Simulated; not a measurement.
# Ca2As: a trial structure relaxed, part 2 of 2

Aim: relax Ca2As from this start, anti-LaI2 type (I4/mmm, No. 139), and see where it ends.

DFT PBE, scalar-relativistic, plane waves, PAW.

## Step 4: The relaxation

input.yaml

```yaml
crystal:
  lattice:
    - [-1.8383163452, 1.8383163452, 6.8049509601]
    - [1.8383163452, -1.8383163452, 6.8049509601]
    - [1.8383163452, 1.8383163452, -6.8049509601]
  atoms:
    - { symbol: Ca, position: [0.3780645579, 0.3780645579, 0.0] }
    - { symbol: Ca, position: [0.6219354421, 0.6219354421, 0.0] }
    - { symbol: As, position: [0.0, 0.0, 0.0] }
basis:
  ecutwfc: 420
kpoints:
  mp_grid: { grid: [18, 18, 18] }
hamiltonian:
  xc: pbe
scf:
  occupations: { method: gaussian, width: 0.1 }
output:
  forces: true
  stress: true
  eigenvalues: true
relax:
  adjacent_minimum: "off"
  f_tol: 0.01
  max_steps: 80
  cell: { stress_tol: 0.05 }
```

On the command line:

```
$ dft run input.yaml --threads 1 --pin off --max-ram 2560MiB --backend cpu --events-out ev --progress --plain --runs-dir out
```

The log of the run:

```text
Warning: RAYON_NUM_THREADS=1 ignored (pool sized by the plan → 1); use --threads N
basis.fft_grid_basis auto: the FFT boxes are laid along the combinations [[1, 0, 1], [0, 1, 1], [0, 0, 1]] of the cell's own vectors, 3.677, 3.677 and 7.285 Å long. The dense box has 25×25×50 points. Along the cell's own vectors, as sized, it would have 50×50×50, 4.00 times as many. Of the 16 symmetry operations that the crystal satisfies within crystal.symmetry.tolerance (time reversal apart; of a slab, those that keep its plane) the dense box along the cell's own vectors carries 16, and the one as laid loses 12 of those. basis.fft_grid_basis: typed keeps the cell's own vectors: state it where this run's energies or levels are differenced outside the engine with another run's, or held beside a run that keeps those vectors.
Engine: dft, aarch64-unknown-linux-gnu
Pseudopotentials: kind: paw
Pseudopotential: Ca, paw, valence charge 10, recommended cutoff 420 eV (normal), Ca.paw
Pseudopotential: As, paw, valence charge 15, recommended cutoff 420 eV (normal), As.paw
Functional definition: PBE
  parameter kappa = 0.804
  parameter beta = 0.06672455060314922
  exchange = pbe_x(kappa = kappa, mu = beta*pi^2/3)
  correlation = pbe_c(beta = beta)
Crystal: 3 atoms, lattice volume = 91.987 Å³
Basis set: ecut = 420 eV, 1803 PW (Γ), FFT grids on a1+a3, a2+a3, a3, exchange–correlation on 50×50×100 points (8 copies of the dense FFT grid, shifted against one another)
Bands: 22, of which v1, the nominal top of the filled ones, is band 18 counted from 1 (17 counted from 0)
Symmetry: 16 space group operations
Space group: I4/mmm (ITA 139), of the structure as read, at distance tolerance 4.5e-5 Å
k-points: 480 of 5832
Non-local potential: Ca, projectors of the file, l = 0: 3, l = 1: 2, l = 2: 2
Non-local potential: As, projectors of the file, l = 0: 2, l = 1: 2, l = 2: 3, l = 3: 1
PAW form: soft (Blöchl's): semilocal exchange-correlation on the pseudo side does not see the compensation charge
PAW one-centre angular grid: Ca, 110 points (default); XC on 64 Gauss nodes
PAW one-centre angular grid: As, 590 points (default); XC on 64 Gauss nodes
Initial density: superposition of atomic densities (neutral atoms: chi_scale 0, normalization atom), corrected by the library's trained network
Initial wavefunctions: pseudopotential atomic-orbital guess
Functional: x = pbe(κ = 0.804, μ = 0.2195149727645171), c = pbe(β = 0.06672455060314922)
SCF iter   1: F=—  HF=-8491.985424 eV  |F-HF|=—  |Δ(HF+E_count)|=         —  Δρ=1.52e-3  dr2=2.58e-3  ethr=1.77e-3  ⟨swp⟩=7.5  Hψ=55606  notcnv=0
preconditioner: auto → Kerker (q_TF=auto, 2.322 Å⁻¹)  [metal: Δε(μ)=0.004 eV  Ē_g=5.514 eV  σ=0.100 eV  W_gap=0.02  n_scr=20 (ndim 8)  ℏωp=11.6 eV  f_vac=0.000  D(μ)=3.30/eV (n_scr^D=24)]
SCF iter   2: F=—  HF=-8491.986073 eV  |F-HF|=—  |Δ(HF+E_count)|=   6.49e-4  Δρ=1.01e-3  dr2=1.40e-3  ethr=7.38e-6  ⟨swp⟩=2.2  Hψ=17660  notcnv=0
SCF iter   3: F=—  HF=-8491.986211 eV  |F-HF|=—  |Δ(HF+E_count)|=   1.38e-4  Δρ=2.73e-4  dr2=3.00e-4  ethr=4.01e-6  ⟨swp⟩=2.0  Hψ=12709  notcnv=0
SCF iter   4: F=—  HF=-8491.986177 eV  |F-HF|=—  |Δ(HF+E_count)|=   3.42e-5  Δρ=1.07e-4  dr2=1.18e-5  ethr=8.56e-7  ⟨swp⟩=2.7  Hψ=17847  notcnv=0
SCF iter   5: F=—  HF=-8491.986201 eV  |F-HF|=—  |Δ(HF+E_count)|=   2.35e-5  Δρ=4.18e-5  dr2=1.64e-6  ethr=3.36e-8  ⟨swp⟩=2.0  Hψ=17640  notcnv=0
SCF iter   6: F=—  HF=-8491.986201 eV  |F-HF|=—  |Δ(HF+E_count)|=   5.09e-8  Δρ=2.04e-5  dr2=6.82e-7  ethr=4.68e-9  ⟨swp⟩=2.0  Hψ=18006  notcnv=0
SCF iter   7: F=-8491.986201 eV  HF=-8491.986201 eV  |F-HF|=3.11e-8  |Δ(HF+E_count)|=   1.95e-7  Δρ=5.57e-6  dr2=7.98e-8  ethr=2.86e-10  ⟨swp⟩=3.7  Hψ=40401  notcnv=0
SCF 1 converged in 7 iterations: F = -8491.986201 eV  dr2 = 7.98e-8
relax step   1: F+E_penalty+E_count = -8491.98620109 eV  Δ(F+E_penalty+E_count) = +0.000e0 eV  max|allowed force component| = 1.015e-1 eV/Å  Δτ_max = 0.0000 Å  P = -0.075 GPa  Ω = 91.987 Å³  (7 SCF iters, dr2 threshold 1.00e-7 eV, accepted)
Crystal: 3 atoms, lattice volume = 92.749 Å³
Basis set: ecut = 420 eV, 1819 PW (Γ), FFT grids on a1+a3, a2+a3, a3, exchange–correlation on 50×50×100 points (8 copies of the dense FFT grid, shifted against one another)
Initial density: handed on by an earlier stage of this run
Initial wavefunctions: those handed on with the density
iter 1 solved again at ethr=4.78e-4 eV; its pass at ethr=3.10e-3 eV (dr2=1.67e-1 eV) is discarded
SCF iter   1: F=—  HF=-8492.016662 eV  |F-HF|=—  |Δ(HF+E_count)|=         —  Δρ=5.31e-3  dr2=1.65e-1  ethr=4.78e-4  ⟨swp⟩=1.0  Hψ=65972  notcnv=0
preconditioner: auto → Kerker (q_TF=auto, 2.319 Å⁻¹)  [metal: Δε(μ)=0.000 eV  Ē_g=5.610 eV  σ=0.100 eV  W_gap=0.00  n_scr=20 (ndim 8)  ℏωp=11.6 eV  f_vac=0.000  D(μ)=2.68/eV (n_scr^D=20)]
SCF iter   2: F=—  HF=-8491.999578 eV  |F-HF|=—  |Δ(HF+E_count)|=   1.71e-2  Δρ=2.21e-3  dr2=3.65e-2  ethr=4.72e-4  ⟨swp⟩=1.0  Hψ=10568  notcnv=0
SCF iter   3: F=—  HF=-8491.994279 eV  |F-HF|=—  |Δ(HF+E_count)|=   5.30e-3  Δρ=7.75e-4  dr2=3.41e-3  ethr=1.04e-4  ⟨swp⟩=1.3  Hψ=12740  notcnv=0
SCF iter   4: F=—  HF=-8491.993547 eV  |F-HF|=—  |Δ(HF+E_count)|=   7.32e-4  Δρ=5.13e-4  dr2=5.57e-4  ethr=9.73e-6  ⟨swp⟩=2.0  Hψ=13691  notcnv=0
SCF iter   5: F=—  HF=-8491.993390 eV  |F-HF|=—  |Δ(HF+E_count)|=   1.57e-4  Δρ=1.42e-4  dr2=3.22e-5  ethr=1.59e-6  ⟨swp⟩=2.0  Hψ=12820  notcnv=0
SCF iter   6: F=—  HF=-8491.993419 eV  |F-HF|=—  |Δ(HF+E_count)|=   2.90e-5  Δρ=4.58e-5  dr2=1.61e-6  ethr=9.21e-8  ⟨swp⟩=2.8  Hψ=16933  notcnv=0
SCF iter   7: F=-8491.993420 eV  HF=-8491.993420 eV  |F-HF|=6.32e-8  |Δ(HF+E_count)|=   5.42e-7  Δρ=1.11e-5  dr2=1.21e-7  ethr=8.57e-10  ⟨swp⟩=6.8  Hψ=49678  notcnv=0
SCF 2 converged in 7 iterations: F = -8491.993420 eV  dr2 = 1.21e-7
relax step   2: F+E_penalty+E_count = -8491.99342001 eV  Δ(F+E_penalty+E_count) = -7.219e-3 eV  max|allowed force component| = 4.209e-2 eV/Å  Δτ_max = 0.0325 Å  P = -0.031 GPa  Ω = 92.749 Å³  energy of the carried Pulay correction = -4.694e-5 eV  (7 SCF iters, dr2 threshold 3.00e-7 eV, accepted)
Crystal: 3 atoms, lattice volume = 93.185 Å³
Basis set: ecut = 420 eV, 1827 PW (Γ), FFT grids on a1+a3, a2+a3, a3, exchange–correlation on 50×50×100 points (8 copies of the dense FFT grid, shifted against one another)
iter 1 solved again at ethr=5.01e-4 eV; its pass at ethr=3.10e-3 eV (dr2=1.75e-1 eV) is discarded
SCF iter   1: F=—  HF=-8492.040176 eV  |F-HF|=—  |Δ(HF+E_count)|=         —  Δρ=5.92e-3  dr2=1.75e-1  ethr=5.01e-4  ⟨swp⟩=1.0  Hψ=72035  notcnv=0
preconditioner: auto → Kerker (q_TF=auto, 2.317 Å⁻¹)  [metal: Δε(μ)=0.003 eV  Ē_g=5.617 eV  σ=0.100 eV  W_gap=0.02  n_scr=20 (ndim 8)  ℏωp=11.5 eV  f_vac=0.000  D(μ)=1.80/eV (n_scr^D=10)]
SCF iter   2: F=—  HF=-8492.018440 eV  |F-HF|=—  |Δ(HF+E_count)|=   2.17e-2  Δρ=3.68e-3  dr2=8.70e-2  ethr=5.01e-4  ⟨swp⟩=1.0  Hψ=10560  notcnv=0
SCF iter   3: F=—  HF=-8492.001001 eV  |F-HF|=—  |Δ(HF+E_count)|=   1.74e-2  Δρ=1.28e-3  dr2=3.32e-3  ethr=2.49e-4  ⟨swp⟩=2.7  Hψ=18311  notcnv=0
SCF iter   4: F=—  HF=-8491.999508 eV  |F-HF|=—  |Δ(HF+E_count)|=   1.49e-3  Δρ=8.70e-4  dr2=1.37e-3  ethr=9.50e-6  ⟨swp⟩=2.0  Hψ=18080  notcnv=0
SCF iter   5: F=—  HF=-8491.999278 eV  |F-HF|=—  |Δ(HF+E_count)|=   2.29e-4  Δρ=4.53e-4  dr2=7.49e-4  ethr=3.92e-6  ⟨swp⟩=2.0  Hψ=12713  notcnv=0
SCF iter   6: F=—  HF=-8491.999131 eV  |F-HF|=—  |Δ(HF+E_count)|=   1.47e-4  Δρ=1.65e-4  dr2=1.57e-4  ethr=2.14e-6  ⟨swp⟩=1.3  Hψ=10700  notcnv=0
SCF iter   7: F=—  HF=-8491.999142 eV  |F-HF|=—  |Δ(HF+E_count)|=   1.03e-5  Δρ=6.71e-5  dr2=1.85e-5  ethr=4.48e-7  ⟨swp⟩=2.4  Hψ=16880  notcnv=0
SCF iter   8: F=-8491.999139 eV  HF=-8491.999139 eV  |F-HF|=9.67e-8  |Δ(HF+E_count)|=   2.83e-6  Δρ=1.15e-5  dr2=2.58e-7  ethr=8.57e-10  ⟨swp⟩=5.2  Hψ=54475  notcnv=0
the search or the solves at the SCF's close seem to have found levels that the self-consistency loop had missed (the run counts 1). By its estimate they hold under 1e-12 electrons; where the run keeps them, the occupations were computed again with them
SCF 3 converged in 8 iterations: F = -8491.999139 eV  dr2 = 2.58e-7
relax step   3: F+E_penalty+E_count = -8491.99913868 eV  Δ(F+E_penalty+E_count) = -5.719e-3 eV  max|allowed force component| = 9.058e-2 eV/Å  Δτ_max = 0.0387 Å  P = +0.036 GPa  Ω = 93.185 Å³  energy of the carried Pulay correction = -7.362e-5 eV  (8 SCF iters, dr2 threshold 3.00e-7 eV, accepted)
[... 12 lines left out ...]
relax step   4: F+E_penalty+E_count = -8492.00210138 eV  Δ(F+E_penalty+E_count) = -2.963e-3 eV  max|allowed force component| = 2.245e-2 eV/Å  Δτ_max = 0.0252 Å  P = +0.052 GPa  Ω = 92.337 Å³  energy of the carried Pulay correction = -2.160e-5 eV  (7 SCF iters, dr2 threshold 3.00e-7 eV, accepted)
[... 12 lines left out ...]
relax step   5: F+E_penalty+E_count = -8492.00337017 eV  Δ(F+E_penalty+E_count) = -1.269e-3 eV  max|allowed force component| = 1.885e-2 eV/Å  Δτ_max = 0.0158 Å  P = -0.168 GPa  Ω = 92.167 Å³  energy of the carried Pulay correction = -1.113e-5 eV  (7 SCF iters, dr2 threshold 4.93e-8 eV, accepted)
[... 11 lines left out ...]
relax step   6: F+E_penalty+E_count = -8492.00371446 eV  Δ(F+E_penalty+E_count) = -3.443e-4 eV  max|allowed force component| = 4.330e-3 eV/Å  Δτ_max = 0.0052 Å  P = +0.115 GPa  Ω = 91.112 Å³  energy of the carried Pulay correction = +5.433e-5 eV  (6 SCF iters, dr2 threshold 1.10e-7 eV, accepted)
[... 10 lines left out ...]
relax step   7: F+E_penalty+E_count = -8492.00380932 eV  Δ(F+E_penalty+E_count) = -9.486e-5 eV  max|allowed force component| = 5.331e-4 eV/Å  Δτ_max = 0.0023 Å  P = -0.004 GPa  Ω = 91.503 Å³  energy of the carried Pulay correction = +2.997e-5 eV  (6 SCF iters, dr2 threshold 3.94e-8 eV, accepted)
Basis set: ecut = 420 eV, 1809 PW (Γ), FFT grids on a1+a3, a2+a3, a3, exchange–correlation on 54×54×96 points (8 copies of the dense FFT grid, shifted against one another)
Initial wavefunctions: pseudopotential atomic-orbital guess (no wavefunctions were taken with the density)
iter 1 solved again at ethr=1.98e-7 eV; its pass at ethr=3.10e-3 eV (dr2=6.94e-5 eV) is discarded
SCF iter   1: F=—  HF=-8492.003827 eV  |F-HF|=—  |Δ(HF+E_count)|=         —  Δρ=3.46e-5  dr2=1.23e-7  ethr=1.98e-7  ⟨swp⟩=3.0  Hψ=82432  notcnv=0
preconditioner: auto → Kerker (q_TF=auto, 2.325 Å⁻¹)  [metal: Δε(μ)=0.000 eV  Ē_g=5.464 eV  σ=0.100 eV  W_gap=0.00  n_scr=20 (ndim 8)  ℏωp=11.6 eV  f_vac=0.000  D(μ)=2.57/eV (n_scr^D=20)]
SCF iter   2: F=—  HF=-8492.003819 eV  |F-HF|=—  |Δ(HF+E_count)|=   7.62e-6  Δρ=1.82e-5  dr2=3.95e-8  ethr=3.51e-10  ⟨swp⟩=2.0  Hψ=17170  notcnv=0
SCF iter   3: F=—  HF=-8492.003820 eV  |F-HF|=—  |Δ(HF+E_count)|=   4.78e-7  Δρ=9.99e-7  dr2=3.18e-9  ethr=1.13e-10  ⟨swp⟩=2.4  Hψ=16025  notcnv=0
SCF iter   4: F=—  HF=-8492.003820 eV  |F-HF|=—  |Δ(HF+E_count)|=  1.91e-10  Δρ=4.40e-7  dr2=4.53e-10  ethr=9.09e-12  ⟨swp⟩=2.5  Hψ=17149  notcnv=0
SCF iter   5: F=—  HF=-8492.003820 eV  |F-HF|=—  |Δ(HF+E_count)|=  1.06e-10  Δρ=2.28e-7  dr2=3.73e-11  ethr=1.29e-12  ⟨swp⟩=2.0  Hψ=18042  notcnv=0
SCF iter   6: F=-8492.003820 eV  HF=-8492.003820 eV  |F-HF|=5.46e-12  |Δ(HF+E_count)|=  2.18e-11  Δρ=1.18e-7  dr2=1.24e-11  ethr=1.00e-12  ⟨swp⟩=5.3  Hψ=43860  notcnv=0
SCF 8 converged in 6 iterations: F = -8492.003820 eV  dr2 = 1.24e-11
relax step   8: F+E_penalty+E_count = -8492.00381990 eV  Δ(F+E_penalty+E_count) = -1.059e-5 eV  max|allowed force component| = 3.722e-4 eV/Å  Δτ_max = 0.0000 Å  P = -0.003 GPa  Ω = 91.503 Å³  stress off target by 4.30e-3 GPa  SCF on the basis re-selected at this cell (its energy is not comparable with the rows above)  (6 SCF iters)
basis re-selected at this cell: Δ(F+E_penalty+E_count) = -1.059e-5 eV, ΔP = +0.000 GPa vs the last step (what re-selecting the basis moved, of the pressure what is left beyond the Pulay correction that the steps carried, after the strain that the cell walked since its last selection, with what the two solves' SCF thresholds leave and, on support functions, any second-order correction that the steps lacked; it is no measure of the basis error at this ecutwfc). The dense FFT grid was sized anew with the basis: this SCF ran on 27×27×48 points, the steps before it on 25×25×50, so part of this shift can come from that change (see relax.cell in the input reference). This SCF's stress stands 4.30e-3 GPa from its target on what of the cell is left free (relax.cell.stress_tol is 5.00e-2 GPa) and its largest allowed force component is 3.72e-4 eV/Å (relax.f_tol is 1.00e-2 eV/Å): within both
SCF converged after 6 iterations
Free energy (F): -8492.003820 eV
Harris-Foulkes:  -8492.003820 eV  (|F-HF|=5.46e-12)
Internal energy: -8491.990947 eV  (E = F + TS)
E sigma→0 (E₀):  -8491.997384 eV
Entropy (-TS):   -0.012873 eV (-4.291 meV/atom)
Fermi energy:    7.002299 eV
--- Per-component energies (eV) ---
  E_band       = -566.631922
  E_kinetic    = 659.406495
  E_local      = -4040.864976  (includes V_loc(G=0)·N_el)
  E_nonlocal   = -543.400657
  E_hartree    = 1838.697079
  E_xc         = -353.873443
  E_vxc        = -421.912626  (∫ρ·V_xc dr)
  E_paw        = -3551.962516  (= ΣΔE_a)
  E_vpaw       = 102.745746  (= ΣTr[D̂ρ^β])
  E_aug_tail   = -0.000004  (compensation charges beyond the density's cutoff)
  E_ewald      = -2499.992925
  E_smearing   = -0.012873  (= −TS)
  E_closure    = 0.000000  (closes the sum)
  Σ components = -8492.003820   (vs F -8492.003820, Δ=0.00e0)
--- Forces (eV/Å), atoms counted from 1 ---
  atom   1  Ca    -0.00000000     0.00000000    -0.00037216
  atom   2  Ca    -0.00000000     0.00000000     0.00037216
  atom   3  As     0.00000000     0.00000000    -0.00000000
  max |Σ_I F_I| component: 6.94e-18 eV/Å
--- Stress (GPa, compression-positive) ---
       -0.004297       0.000000       0.000000
        0.000000      -0.004297       0.000000
       -0.000000       0.000000      -0.001785
  P = ⅓ Tr σ = -0.0035 GPa (-0.035 kbar)
--- Band table (eV; the first three rows and the last of 480) ---
  k-point 0: bands = ["-34.4537", "-34.4127", "-27.4596", "-27.4488", "-27.4488", "-27.4004", "-27.3953", "-15.7096", "-15.3850", "-15.3850", "-15.3554", "-15.3524", "-15.3524", "-3.3942", "3.9760", "5.0702", "6.8657", "6.8657", "8.2179", "8.7248", "8.7685", "10.8245"]
  k-point 1: bands = ["-34.4531", "-34.4123", "-27.4596", "-27.4488", "-27.4488", "-27.4005", "-27.3952", "-15.7079", "-15.3892", "-15.3881", "-15.3580", "-15.3554", "-15.3528", "-3.3574", "4.0402", "5.0675", "6.6120", "6.7995", "8.4778", "8.7689", "8.7887", "10.7045"]
  k-point 2: bands = ["-34.4516", "-34.4111", "-27.4594", "-27.4489", "-27.4488", "-27.4007", "-27.3948", "-15.7029", "-15.4012", "-15.3970", "-15.3663", "-15.3640", "-15.3529", "-3.2519", "4.2236", "5.0595", "6.1281", "6.6151", "8.7678", "8.9479", "8.9702", "10.4766"]
  k-point 479: bands = ["-34.4512", "-34.4153", "-27.4596", "-27.4488", "-27.4488", "-27.4004", "-27.3953", "-15.6787", "-15.3917", "-15.3917", "-15.3887", "-15.3456", "-15.3456", "-3.3640", "3.1731", "6.8608", "6.8608", "7.1617", "7.9318", "7.9326", "9.2185", "9.9644"]
--- Relaxed structure (7 steps of the walk, 7 accepted, 1 SCFs on fresh bases) ---
  F+E_penalty+E_count = -8492.00381990 eV   max|allowed force component| = 3.722e-4 eV/Å   (the final SCF, on the basis selected at the relaxed cell)
  cell:  # Å, volume = 91.5034 Å³
    - [-1.88106799108067, 1.88106799108067, 6.464995105366244]
    - [1.88106799108067, -1.88106799108067, 6.464995105366244]
    - [1.88106799108067, 1.88106799108067, -6.464995105366244]
  atoms:
    - { symbol: Ca, position: [0.38006843740349955, 0.38006843740349955, -2.6740228694702684e-35] }
    - { symbol: Ca, position: [0.6199315625965004, 0.6199315625965004, -2.2694025896346243e-35] }
    - { symbol: As, position: [3.3989438692468594e-19, 3.39894386924686e-19, 5.60661634485358e-35] }
```

It took 7.9 min on 1 thread of Arm Neoverse V1, shared host; peak memory 0.94 GiB.

Step by step:

```csv
step,energy from step 1 (eV/cell),largest force component (eV/Å),pressure (GPa),volume (Å³)
1,0.0000,0.1015,-0.07,91.99
2,-0.0072,0.0421,-0.03,92.75
3,-0.0129,0.0906,0.04,93.19
4,-0.0159,0.0225,0.05,92.34
5,-0.0172,0.0189,-0.17,92.17
6,-0.0175,0.0043,0.12,91.11
7,-0.0176,0.0005,0.00,91.50
8,-0.0176,0.0004,0.00,91.50
```

Step 1 is the start. Step 8 repeats the geometry before it on a plane-wave basis chosen anew for that cell, so its energy need not be comparable with the rows above.

Lengths and angles in the start's conventional setting:

|  | before | after | change |
| --- | --- | --- | --- |
| a (Å) | 3.677 | 3.762 | +2.3 % |
| b (Å) | 3.677 | 3.762 | +2.3 % |
| c (Å) | 13.610 | 12.930 | -5.0 % |
| volume (Å³/atom) | 30.66 | 30.50 | -0.5 % |
| shortest distance (Å) | 3.084 | 3.079 | -0.2 % |
| space group (0.01 Å) | I4/mmm | I4/mmm | same |

The run keeps the 16 symmetry operations of the start, so it could not have lowered the symmetry.

## Step 5: Results

The summary covers parts 1 to 2. Changes of volume or cell count from the first structure of part 1.

Formation energies count from the elements, computed with the same settings in runs not shown here.

| quantity | value |
| --- | --- |
| cell (conventional) | a = 3.762 Å, b = 3.762 Å, c = 12.930 Å, α = 90.00°, β = 90.00°, γ = 90.00° |
| space group | I4/mmm (No. 139) |
| volume | 30.50 Å³/atom |
| gap on the mesh | none (metal) |
| formation energy from the elements | -0.713 eV/atom |

In words: The space group stayed I4/mmm, and from the first guess the volume went from 29.54 to 30.50 Å³/atom. With -0.71 eV/atom it lies under the elements, which doesn't yet make it stable against other compounds of them.
